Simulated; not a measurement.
# Li2Pt: further runs on the relaxed cell

An exercise on one series of results from a longer session: the logs are not shown, and one member is left open.

Computed with an electronic-structure code (DFT r2SCAN, scalar-relativistic, plane waves, PAW, unless a step's input says otherwise).

1 further run of the same task is left out (set aside as unsound or not needed).

### The structure to begin with

The structure is hexagonal, space group P6/mmm (No. 191). The conventional cell has a = 4.183 Å, b = 4.183 Å, c = 2.647 Å, α = 90.00°, β = 90.00°, γ = 120.00°. Li (site symmetry -6m2) is surrounded by 5 Li at 2.42 to 2.65 Å and 6 Pt at 2.75 Å. Pt (site symmetry 6/mmm) has 2 Pt at 2.65 Å and 12 Li at 2.75 Å as nearest neighbours.

As a file:

```cif
data_structure
_symmetry_space_group_name_H-M 'P6/mmm'
_symmetry_Int_Tables_number 191
_cell_length_a 4.1831
_cell_length_b 4.1831
_cell_length_c 2.6467
_cell_angle_alpha 90.000
_cell_angle_beta 90.000
_cell_angle_gamma 120.000
_cell_volume 40.11
loop_
_atom_site_label
_atom_site_type_symbol
_atom_site_symmetry_multiplicity
_atom_site_Wyckoff_symbol
_atom_site_fract_x
_atom_site_fract_y
_atom_site_fract_z
_atom_site_occupancy
Li1 Li 2 d 0.33333 0.66667 0.50000 1
Pt1 Pt 1 a 0.00000 0.00000 0.00000 1
```

It is the result of an earlier relaxation at this level (volume 13.37 Å³/atom; gap on the mesh: none (metal)).

The first run:

Contents of input.yaml:

```yaml
crystal:
  lattice:
    - [4.1831499655, 0.0, 0.0]
    - [-2.0915749828, 3.622714138, 0.0]
    - [0.0, 0.0, 2.6466658537]
  atoms:
    - { symbol: Li, position: [0.3333333333, 0.6666666667, 0.5] }
    - { symbol: Li, position: [0.6666666667, 0.3333333333, 0.5] }
    - { symbol: Pt, position: [0.0, 0.0, 0.0] }
basis:
  ecutwfc: 500
kpoints:
  mp_grid: { grid: [12, 12, 16] }
  band_path:
    path:
      - [[0.0, 0.0, 0.0], [0.5, 0.0, 0.0], [0.33333333, 0.33333333, 0.0], [0.0, 0.0, 0.0], [0.0, 0.0, 0.5], [0.5, 0.0, 0.5], [0.33333333, 0.33333333, 0.5], [0.0, 0.0, 0.5]]
      - [[0.5, 0.0, 0.5], [0.5, 0.0, 0.0]]
      - [[0.33333333, 0.33333333, 0.5], [0.33333333, 0.33333333, 0.0]]
    npoints: 14
hamiltonian:
  xc: r2scan
scf:
  occupations: { method: gaussian, width: 0.1 }
  n_extra_bands: 7
output:
  forces: true
  stress: true
  eigenvalues: true
  populations: true
  dos: { projected: true, de: 0.02, nscf_kmesh: { grid: [18, 18, 24] } }
  bader: true
  write_density: true
  write_potential: true
  elf: true
  volumetric_format: npy
```

Launch:

```bash
$ dft run input.yaml --threads 2 --pin off --max-ram 5120MiB --backend cpu --events-out ev --progress --plain --runs-dir out
```

Among the steps run: Bands, states and charges; Point at V/V0 = 0.97; The cell scaled to 1.03 of its volume; Volume × 0.94; Volume × 1.06.

One table of the session follows, with a row left open; its other results are not shown here.

```
volume (Å³/atom)  energy above the lowest point (meV/atom)  pressure (GPa)
          12.567                                      11.2            4.73
          12.968                                       2.6            2.18
          13.370                                       0.0           -0.02
          13.771                                         ?               ?
          14.172                                       9.3           -3.54
```

**Question.** Estimate the row for volume (Å³/atom) = 13.771.

Worked estimate for «energy above the lowest point (meV/atom)». A straight line through the neighbours (13.370, 0.0) and (14.172, 9.3) gives 0.0 + (9.3 − 0.0) × (13.771 − 13.370) / (14.172 − 13.370) = 4.7; a parabola fitted to 3 rows on both sides gives 2.2.

As computed: energy above the lowest point (meV/atom): 2.5; pressure (GPa): -1.91. In «energy above the lowest point (meV/atom)» the line misses by +2.2 and the parabola by -0.3.

To keep in mind: The projections leave out shells that the potentials don't hold, such as empty d states. Spin-orbit coupling is left out, which matters for the bands of Pt.

Wall time of the runs with 3 atoms in the input, where recorded: r2SCAN fixed-volume relaxation (4 runs), 13 to 14 s each; r2SCAN cell relaxation, 14 s; r2SCAN single point, 17 s. They ran on 2 threads of Intel Xeon 6975P-C (Granite Rapids). This isn't a like-for-like benchmark. The hosts were shared with other jobs. The program was a development build.
